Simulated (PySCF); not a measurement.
# CoH4S4 (-2): ligand-field states, part 3 of 3

PySCF 2.14.0. Atoms count from 0.

## 8. Ligand-field states: state-averaged CASSCF (angle to the S4 axis at 80°) in water

Job settings and geometry (Å):

```
{"job": {"kind": "lf", "basis": {"metal": "x2c-TZVPall", "ligand": "x2c-SVPall"}, "nevpt": true, "solvent": "water", "reuse": true}, "charge": -2, "metal": "Co", "open_shell": "d7"}
Co     0.000000     0.000000     0.000000
S      1.646901     1.646901     0.410678
H      0.887612     2.754373     0.454090
S     -1.646901    -1.646901     0.410678
H     -0.887612    -2.754373     0.454090
S     -1.646901     1.646901    -0.410678
H     -2.754373     0.887612    -0.454090
S      1.646901    -1.646901    -0.410678
H      2.754373    -0.887612    -0.454090
```

With the program's defaults for keys left out, this is: state-averaged CASSCF of the metal d shell, SC-NEVPT2 on the averaged canonical orbitals, state-interaction spin-orbit coupling.

Log:

```text
basis functions 140, electrons 97, active (7e, 5o)
start from the orbitals of the previous structure
stage 1: DIIS on the effective Fock matrix, level shift 0.30
cycle   1  E = -2986.7071954272  dE = -2.987e+03  max|g| = 1.291e+00
cycle   2  E = -2987.6939064178  dE = -9.867e-01  max|g| = 4.557e-01
cycle   3  E = -2987.8721488462  dE = -1.782e-01  max|g| = 1.043e+00
cycle   4  E = -2988.1972389001  dE = -3.251e-01  max|g| = 3.528e-01
cycle   5  E = -2988.1659831136  dE =  3.126e-02  max|g| = 2.353e-01
cycle   6  E = -2988.2187875690  dE = -5.280e-02  max|g| = 1.907e-01
cycle   7  E = -2988.2918803610  dE = -7.309e-02  max|g| = 1.028e-01
cycle   8  E = -2988.3122524508  dE = -2.037e-02  max|g| = 1.145e-01
cycle   9  E = -2988.2751730765  dE =  3.708e-02  max|g| = 1.028e-01
cycle  10  E = -2988.2292530440  dE =  4.592e-02  max|g| = 1.375e-01
cycle  11  E = -2988.1360433056  dE =  9.321e-02  max|g| = 2.156e-01
cycle  12  E = -2988.1879746453  dE = -5.193e-02  max|g| = 2.001e-01
cycle  13  E = -2988.2347582523  dE = -4.678e-02  max|g| = 1.740e-01
cycle  14  E = -2988.2473214460  dE = -1.256e-02  max|g| = 1.874e-01
cycle  15  E = -2988.2663697273  dE = -1.905e-02  max|g| = 1.824e-01
stage 2: quasi-Newton rotations from the point of smallest gradient
cycle  17  E = -2988.3318112617  dE = -3.993e-02  max|g| = 1.039e-01
cycle  18  E = -2988.3327387457  dE = -9.275e-04  max|g| = 1.268e-01
cycle  19  E = -2988.3402955021  dE = -7.557e-03  max|g| = 6.540e-03
cycle  20  E = -2988.3403693810  dE = -7.388e-05  max|g| = 1.120e-03
cycle  21  E = -2988.3403773610  dE = -7.980e-06  max|g| = 5.473e-04
cycle  22  E = -2988.3403779918  dE = -6.308e-07  max|g| = 1.505e-04
cycle  23  E = -2988.3403780629  dE = -7.116e-08  max|g| = 3.983e-05
cycle  24  E = -2988.3403780702  dE = -7.306e-09  max|g| = 2.361e-05
cycle  25  E = -2988.3403780712  dE = -9.254e-10  max|g| = 8.240e-06
converged average energy = -2988.3403780712

 mult deg   label        CASSCF/cm-1   NEVPT2/cm-1
   4   1   4B                  0.0           0.0
   4   2   4E               1081.7        1859.9
   4   1   4A               2828.6        4695.9
   2   1   2A              13966.9        9142.4
   2   2   2E              14937.4        9835.1
   4   2   4E               7396.3       10283.4
   4   1   4B               9173.1       13910.0
   2   1   2B              18044.6       16141.4
   2   1   2A              19562.5       18951.8
   2   1   2A              20532.8       19554.0
   2   2   2E              21065.2       20691.3
   2   2   2E              22409.1       21027.1
   4   2   4E              21299.5       21484.5
   2   1   2A              24091.4       22404.2
   2   1   2B              22184.9       22469.4
   2   2   2E              27472.0       26864.6
   2   1   2B              27791.6       27037.4
   2   1   2A              27858.1       27109.8
   4   1   4A              26557.3       27770.3
   2   1   2B              30494.7       28123.0
   2   2   2E              30135.6       29674.1
   2   1   2B              31563.4       32394.5
   2   1   2A              30153.2       32871.8
   2   2   2E              32366.5       34611.5
   2   1   2A              32293.0       34739.9
   2   2   2E              32960.4       36075.1
   2   1   2A              33651.4       36762.7
   2   1   2B              33467.8       37021.5
   2   1   2B              44563.2       41692.8
   2   2   2E              44683.4       41983.2
   2   1   2B              47432.2       45683.2
   2   1   2A              47769.5       46126.4
   2   2   2E              47893.2       46548.1
   2   1   2B              66618.3       59259.5
   2   1   2B              67387.7       61177.8
   2   2   2E              72109.3       67077.2
   2   1   2A              73443.7       68246.7

spin-orbit levels / cm-1
      0.00  x2  4B 0.91 4E 0.08
     80.39  x2  4B 0.95 4E 0.04
   1866.95  x2  4E 0.96 4A 0.03
   2043.30  x2  4E 0.98
   2055.41  x2  4E 0.95 4B 0.03
   2238.84  x2  4E 0.91 4B 0.08
   4910.74  x2  4A 0.94 4E 0.04
   4940.91  x2  4A 0.97
   9020.68  x2  2A 0.68 2E 0.23 4E 0.06
   9642.24  x2  2E 0.82 4E 0.17
  10040.64  x2  4E 0.80 2E 0.14 2A 0.05
  10259.26  x2  4E 0.76 2A 0.17 2E 0.06
  10749.51  x2  4E 0.82 2E 0.15
  10808.43  x2  2E 0.56 4E 0.35 2A 0.08
  10844.49  x2  4E 0.97
  14119.55  x2  4B 0.94
  14145.11  x2  4B 0.99
  16409.92  x2  2B 0.96 4B 0.03
  19022.02  x2  2A 0.85 2A 0.08 2E 0.05
  19740.73  x2  2A 0.87 2A 0.09
  20801.34  x2  2E 0.50 2E 0.39 4E 0.09
  20828.28  x2  2E 0.84 2A 0.06 4E 0.03
  21023.95  x2  2E 0.48 2E 0.41 4E 0.09
  21211.93  x2  2E 0.55 4E 0.37 2A 0.04
  21470.21  x2  4E 0.99
  21722.14  x2  4E 0.83 2A 0.07 2E 0.04
  21740.81  x2  4E 0.80 2E 0.18
  21974.35  x2  4E 0.60 2E 0.35
  22718.46  x2  2B 0.97
  22904.32  x2  2A 0.81 4E 0.14 2E 0.03
```

Wall time 4.8 s (1 thread of AMD EPYC 9R45, shared host); peak memory 0.39 GiB.

From this job:

```
             quantity     value
spin-orbit constant ζ  505 cm⁻¹
```

Powder susceptibility:

```
T (K)  χT (cm³ K/mol)  μ(eff)
    2           1.823    3.82
   20           2.222    4.21
  100           2.832    4.76
  300           2.974    4.88
```

## 9. Ligand-field states: state-averaged CASSCF (angle to the S4 axis at 90°) in water

Job settings and geometry (Å):

```
{"job": {"kind": "lf", "basis": {"metal": "x2c-TZVPall", "ligand": "x2c-SVPall"}, "nevpt": true, "solvent": "water", "reuse": true}, "charge": -2, "metal": "Co", "open_shell": "d7"}
Co     0.000000     0.000000     0.000000
S      1.672308     1.672308     0.000000
H      0.915703     2.782465     0.000000
S     -1.672308    -1.672308     0.000000
H     -0.915703    -2.782465     0.000000
S     -1.672308     1.672308     0.000000
H     -2.782465     0.915703     0.000000
S      1.672308    -1.672308     0.000000
H      2.782465    -0.915703     0.000000
```

Level: state-averaged CASSCF of the metal d shell, SC-NEVPT2 on the averaged canonical orbitals, state-interaction spin-orbit coupling.

Log:

```text
basis functions 140, electrons 97, active (7e, 5o)
start from the orbitals of the previous structure
stage 1: DIIS on the effective Fock matrix, level shift 0.30
cycle   1  E = -2985.8543160947  dE = -2.986e+03  max|g| = 1.902e+00
cycle   2  E = -2987.8383022271  dE = -1.984e+00  max|g| = 5.285e-01
cycle   3  E = -2988.1910731955  dE = -3.528e-01  max|g| = 2.358e-01
cycle   4  E = -2988.2913771474  dE = -1.003e-01  max|g| = 1.215e-01
cycle   5  E = -2988.0459186881  dE =  2.455e-01  max|g| = 3.002e-01
cycle   6  E = -2987.8018630860  dE =  2.441e-01  max|g| = 4.169e-01
cycle   7  E = -2987.5102026495  dE =  2.917e-01  max|g| = 6.088e-01
cycle   8  E = -2987.4635002436  dE =  4.670e-02  max|g| = 6.117e-01
cycle   9  E = -2987.5899693210  dE = -1.265e-01  max|g| = 5.108e-01
cycle  10  E = -2987.6591273414  dE = -6.916e-02  max|g| = 4.604e-01
cycle  11  E = -2987.6523134164  dE =  6.814e-03  max|g| = 4.806e-01
cycle  12  E = -2987.5694351852  dE =  8.288e-02  max|g| = 5.489e-01
cycle  13  E = -2987.6735734376  dE = -1.041e-01  max|g| = 4.508e-01
cycle  14  E = -2987.7778883029  dE = -1.043e-01  max|g| = 3.828e-01
cycle  15  E = -2987.5348226478  dE =  2.431e-01  max|g| = 5.989e-01
stage 2: quasi-Newton rotations from the point of smallest gradient
cycle  17  E = -2988.3272621522  dE = -3.589e-02  max|g| = 4.197e-02
cycle  18  E = -2988.3300232136  dE = -2.761e-03  max|g| = 6.470e-02
cycle  19  E = -2988.3316528468  dE = -1.630e-03  max|g| = 8.034e-03
cycle  20  E = -2988.3317630795  dE = -1.102e-04  max|g| = 3.555e-03
cycle  21  E = -2988.3317830682  dE = -1.999e-05  max|g| = 9.971e-04
cycle  22  E = -2988.3317852377  dE = -2.169e-06  max|g| = 2.191e-04
cycle  23  E = -2988.3317854486  dE = -2.109e-07  max|g| = 8.024e-05
cycle  24  E = -2988.3317854769  dE = -2.831e-08  max|g| = 2.530e-05
cycle  25  E = -2988.3317854784  dE = -1.507e-09  max|g| = 7.154e-06
converged average energy = -2988.3317854784

 mult deg   label        CASSCF/cm-1   NEVPT2/cm-1
   4   1   4Bg                 0.0           0.0
   4   2   4Eg              1008.3        1823.7
   4   1   4Ag              2676.2        4540.9
   2   1   2Ag             12889.5        7463.4
   2   2   2Eg             13923.3        8122.3
   4   2   4Eg              7795.7       10585.4
   4   1   4Bg             10122.9       15299.5
   2   1   2Bg             17698.1       15508.3
   2   1   2Ag             19473.0       18914.8
   2   1   2Ag             20662.1       19667.6
   2   2   2Eg             20964.3       20440.3
   2   2   2Eg             22307.2       21144.3
   2   1   2Ag             23902.3       22098.1
   4   2   4Eg             21718.9       22475.9
   2   1   2Bg             22366.1       22688.8
   2   2   2Eg             27524.8       26782.2
   2   1   2Bg             27954.3       27042.8
   2   1   2Ag             27899.7       27168.4
   2   1   2Bg             30367.6       27226.3
   4   1   4Ag             27901.8       29721.2
   2   2   2Eg             30745.1       30310.9
   2   1   2Bg             32287.5       33620.4
   2   1   2Ag             31166.0       34443.6
   2   2   2Eg             32957.0       35554.5
   2   1   2Ag             33341.4       36239.6
   2   2   2Eg             33998.0       37766.2
   2   1   2Ag             34294.9       37849.2
   2   1   2Bg             34556.0       38694.4
   2   2   2Eg             45151.1       43021.0
   2   1   2Bg             45269.6       43164.3
   2   1   2Bg             48204.4       46886.5
   2   1   2Ag             48758.5       47714.4
   2   2   2Eg             48828.8       48041.4
   2   1   2Bg             66614.0       59489.2
   2   1   2Bg             67997.9       62450.2
   2   2   2Eg             73116.4       68657.1
   2   1   2Ag             74780.4       70158.7

spin-orbit levels / cm-1
      0.00  x2  4Bg 0.91 4Eg 0.09
     81.91  x2  4Bg 0.95 4Eg 0.04
   1842.54  x2  4Eg 0.95 4Ag 0.03
   1994.39  x2  4Eg 0.97
   2025.56  x2  4Eg 0.95 4Bg 0.03
   2192.50  x2  4Eg 0.91 4Bg 0.08
   4731.76  x2  4Ag 0.91 2Ag 0.04 4Eg 0.04
   4795.01  x2  4Ag 0.97
   7430.39  x2  2Ag 0.71 2Eg 0.24 4Ag 0.04
   8053.98  x2  2Eg 0.97
   8845.21  x2  2Eg 0.72 2Ag 0.24 4Eg 0.03
  10424.02  x2  4Eg 0.98
  10726.65  x2  4Eg 0.96 2Eg 0.03
  10945.54  x2  4Eg 0.97
  11150.26  x2  4Eg 0.99
  15233.29  x2  4Bg 0.59 2Bg 0.39
  15519.18  x2  4Bg 0.99
  16031.81  x2  2Bg 0.60 4Bg 0.40
  18980.70  x2  2Ag 0.86 2Eg 0.08 2Ag 0.05
  19840.58  x2  2Ag 0.88 2Ag 0.07
  20593.12  x2  2Eg 0.93 2Eg 0.04
  20675.80  x2  2Eg 0.81 2Ag 0.07 2Ag 0.05
  21202.98  x2  2Eg 0.90 2Eg 0.05 4Eg 0.04
  21469.67  x2  2Eg 0.82 4Eg 0.08 2Ag 0.05
  22158.40  x2  2Ag 0.57 4Eg 0.26 2Eg 0.08
  22471.97  x2  4Eg 0.98
  22641.64  x2  4Eg 0.91 2Bg 0.04 2Eg 0.04
  22800.26  x2  4Eg 0.93 2Eg 0.05
  22950.09  x2  2Bg 0.92 4Eg 0.05
  23099.11  x2  4Eg 0.68 2Ag 0.30
```

Wall time 4.8 s (1 thread of AMD EPYC 9R45, shared host); peak memory 0.39 GiB.

From this job:

```
             quantity     value
spin-orbit constant ζ  505 cm⁻¹
```

Powder susceptibility:

```
T (K)  χT (cm³ K/mol)  μ(eff)
    2           1.831    3.83
   20           2.225    4.22
  100           2.841    4.77
  300           2.985    4.89
```

## 10. The runs side by side

From the NEVPT2 states (cm⁻¹; the spread is that of the fitted one-electron ligand-field levels):

```
step                     setting  ground state   next state  orbital spread  Racah B    ζ  μ(eff), 300 K
   2                    as given            4B   4E at 2798            5142      962  502           4.66
   3  angle to the S4 axis at 45            4B   4E at 3637            4741      969  502           4.61
   4  angle to the S4 axis at 50            4B   4E at 3158            4421      963  502           4.63
   5  angle to the S4 axis at 60            4B   4E at 2478            6339      969  503           4.71
   6  angle to the S4 axis at 65            4B   4E at 2243            7545      985  503           4.77
   7  angle to the S4 axis at 72            4B   4E at 2005            9288     1023  504           4.83
   8  angle to the S4 axis at 80            4B   4E at 1860           11208     1076  505           4.88
   9  angle to the S4 axis at 90           4Bg  4Eg at 1824           12872     1110  505           4.89
```

## 11. What came out

The summary covers parts 1 to 3.

| quantity | value |
| --- | --- |
| spin-orbit constant ζ (step 2, state-averaged CASSCF in water) | 502 cm⁻¹ |
| ground multiplicity, μ(eff) at 300 K (step 2, 4 donors at 2.36 Å) | 4, 4.66 μB |
| ground multiplicity, μ(eff) at 300 K (step 3, 4 donors at 2.37 Å) | 4, 4.61 μB |
| ground multiplicity, μ(eff) at 300 K (step 4, 4 donors at 2.37 Å) | 4, 4.63 μB |
| ground multiplicity, μ(eff) at 300 K (step 5, 4 donors at 2.37 Å) | 4, 4.71 μB |
| ground multiplicity, μ(eff) at 300 K (step 6, 4 donors at 2.36 Å) | 4, 4.77 μB |
| ground multiplicity, μ(eff) at 300 K (step 7, 4 donors at 2.36 Å) | 4, 4.83 μB |
| ground multiplicity, μ(eff) at 300 K (step 8, 4 donors at 2.36 Å) | 4, 4.88 μB |
| ground multiplicity, μ(eff) at 300 K (step 9, 4 donors at 2.37 Å) | 4, 4.89 μB |

What this shows: In step 2, χT goes from 1.68 at 2 K to 2.72 cm³ K/mol at 300 K, as higher levels fill or mix in. The spread of the ligand-field levels runs from 4421 cm⁻¹ (angle to the S4 axis at 50) to 12872 cm⁻¹ (angle to the S4 axis at 90); μ(eff) at 300 K: 4.61 to 4.89 μB.
